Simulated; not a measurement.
# CaB2H12O10 (Hexahydroborite): the cost of one run

Program: an electronic-structure code. Level of theory: DFT, PBE, plane-wave PAW, default files, scalar-relativistic, as far as a step names no other. These are calculated values, not measurements.

**1. Starting point**

Symmetry: P2/c, No. 13, monoclinic system. The conventional cell has a = 8.012 Å, b = 6.649 Å, c = 8.006 Å, α = 90.00°, β = 104.21°, γ = 90.00°. Ca (site symmetry 2) is surrounded by 8 O at 2.39 to 2.62 Å. B (site symmetry 1) has 4 O at 1.47 to 1.50 Å as nearest neighbours. H (site symmetry 1) has 1 O at 0.90 Å as nearest neighbours. H (site symmetry 1) is surrounded by 1 O at 0.94 Å. Around H (site symmetry 1) lie 1 O at 0.88 Å. Around H (site symmetry 1) lie 1 O at 0.91 Å. Only part of the 13 independent sites is listed.

Structure file:

```
CELL_PARAMETERS angstrom
8.01200 0.00000 0.00000
0.00000 6.64900 0.00000
-1.96529 0.00000 7.76104
ATOMIC_POSITIONS crystal
Ca 0.00000 0.03140 0.25000
Ca 0.00000 0.96860 0.75000
B 0.18120 0.72920 0.06870
B 0.81880 0.72920 0.43130
B 0.81880 0.27080 0.93130
B 0.18120 0.27080 0.56870
H 0.66100 0.14900 0.70700
H 0.33900 0.14900 0.79300
H 0.33900 0.85100 0.29300
H 0.66100 0.85100 0.20700
H 0.65600 0.76700 0.58000
H 0.34400 0.76700 0.92000
H 0.34400 0.23300 0.42000
H 0.65600 0.23300 0.08000
H 0.91900 0.67800 0.98900
H 0.08100 0.67800 0.51100
H 0.08100 0.32200 0.01100
H 0.91900 0.32200 0.48900
H 0.62100 0.67400 0.93200
H 0.37900 0.67400 0.56800
H 0.37900 0.32600 0.06800
H 0.62100 0.32600 0.43200
H 0.61900 0.88600 0.89700
H 0.38100 0.88600 0.60300
H 0.38100 0.11400 0.10300
H 0.61900 0.11400 0.39700
H 0.78400 0.51000 0.76500
H 0.21600 0.51000 0.73500
H 0.21600 0.49000 0.23500
H 0.78400 0.49000 0.26500
O 0.22150 0.52290 0.13020
O 0.77850 0.52290 0.36980
O 0.77850 0.47710 0.86980
O 0.22150 0.47710 0.63020
O 0.99240 0.77740 0.03350
O 0.00760 0.77740 0.46650
O 0.00760 0.22260 0.96650
O 0.99240 0.22260 0.53350
O 0.22440 0.75100 0.90180
O 0.77560 0.75100 0.59820
O 0.77560 0.24900 0.09820
O 0.22440 0.24900 0.40180
O 0.26560 0.88290 0.19270
O 0.73440 0.88290 0.30730
O 0.73440 0.11710 0.80730
O 0.26560 0.11710 0.69270
O 0.42120 0.21110 0.04360
O 0.57880 0.21110 0.45640
O 0.57880 0.78890 0.95640
O 0.42120 0.78890 0.54360
```

**2. Single point at the given positions**

Input file input.yaml:

```yaml
crystal:
  lattice:
    - [8.012, 0.0, 0.0]
    - [0.0, 6.649, 0.0]
    - [-1.9652855177, 0.0, 7.7610365824]
  atoms:
    - { symbol: Ca, position: [0.0, 0.0314, 0.25] }
    - { symbol: Ca, position: [0.0, 0.9686, 0.75] }
    - { symbol: B, position: [0.1812, 0.7292, 0.0687] }
    - { symbol: B, position: [0.8188, 0.7292, 0.4313] }
    - { symbol: B, position: [0.8188, 0.2708, 0.9313] }
    - { symbol: B, position: [0.1812, 0.2708, 0.5687] }
    - { symbol: H, position: [0.661, 0.149, 0.707] }
    - { symbol: H, position: [0.339, 0.149, 0.793] }
    - { symbol: H, position: [0.339, 0.851, 0.293] }
    - { symbol: H, position: [0.661, 0.851, 0.207] }
    - { symbol: H, position: [0.656, 0.767, 0.58] }
    - { symbol: H, position: [0.344, 0.767, 0.92] }
    - { symbol: H, position: [0.344, 0.233, 0.42] }
    - { symbol: H, position: [0.656, 0.233, 0.08] }
    - { symbol: H, position: [0.919, 0.678, 0.989] }
    - { symbol: H, position: [0.081, 0.678, 0.511] }
    - { symbol: H, position: [0.081, 0.322, 0.011] }
    - { symbol: H, position: [0.919, 0.322, 0.489] }
    - { symbol: H, position: [0.621, 0.674, 0.932] }
    - { symbol: H, position: [0.379, 0.674, 0.568] }
    - { symbol: H, position: [0.379, 0.326, 0.068] }
    - { symbol: H, position: [0.621, 0.326, 0.432] }
    - { symbol: H, position: [0.619, 0.886, 0.897] }
    - { symbol: H, position: [0.381, 0.886, 0.603] }
    - { symbol: H, position: [0.381, 0.114, 0.103] }
    - { symbol: H, position: [0.619, 0.114, 0.397] }
    - { symbol: H, position: [0.784, 0.51, 0.765] }
    - { symbol: H, position: [0.216, 0.51, 0.735] }
    - { symbol: H, position: [0.216, 0.49, 0.235] }
    - { symbol: H, position: [0.784, 0.49, 0.265] }
    - { symbol: O, position: [0.2215, 0.5229, 0.1302] }
    - { symbol: O, position: [0.7785, 0.5229, 0.3698] }
    - { symbol: O, position: [0.7785, 0.4771, 0.8698] }
    - { symbol: O, position: [0.2215, 0.4771, 0.6302] }
    - { symbol: O, position: [0.9924, 0.7774, 0.0335] }
    - { symbol: O, position: [0.0076, 0.7774, 0.4665] }
    - { symbol: O, position: [0.0076, 0.2226, 0.9665] }
    - { symbol: O, position: [0.9924, 0.2226, 0.5335] }
    - { symbol: O, position: [0.2244, 0.751, 0.9018] }
    - { symbol: O, position: [0.7756, 0.751, 0.5982] }
    - { symbol: O, position: [0.7756, 0.249, 0.0982] }
    - { symbol: O, position: [0.2244, 0.249, 0.4018] }
    - { symbol: O, position: [0.2656, 0.8829, 0.1927] }
    - { symbol: O, position: [0.7344, 0.8829, 0.3073] }
    - { symbol: O, position: [0.7344, 0.1171, 0.8073] }
    - { symbol: O, position: [0.2656, 0.1171, 0.6927] }
    - { symbol: O, position: [0.4212, 0.2111, 0.0436] }
    - { symbol: O, position: [0.5788, 0.2111, 0.4564] }
    - { symbol: O, position: [0.5788, 0.7889, 0.9564] }
    - { symbol: O, position: [0.4212, 0.7889, 0.5436] }
kpoints:
  mp_grid: { grid: [3, 4, 3] }
scf:
  occupations: { method: fermi_dirac, width: 0.02 }
hamiltonian:
  xc: pbe
  pseudopotentials: { kind: paw }
output:
  forces: true
  stress: true
  populations: true
  efg:
    quadrupole_moments_barn: { Ca: -0.0408, B: 0.04059, H: 0.00285783, O: -0.02558 }
    contact_densities: true
```

Command:

```console
> dft run input.yaml --threads 1 --pin off --max-ram 3072MiB --backend cpu --events-out ev --progress --plain --runs-dir out
```

**Question.** How long does this run take on 1 thread of Arm Neoverse V1, shared host, and how much memory does it need?

About 2.1 min, with a peak of 1 GiB.
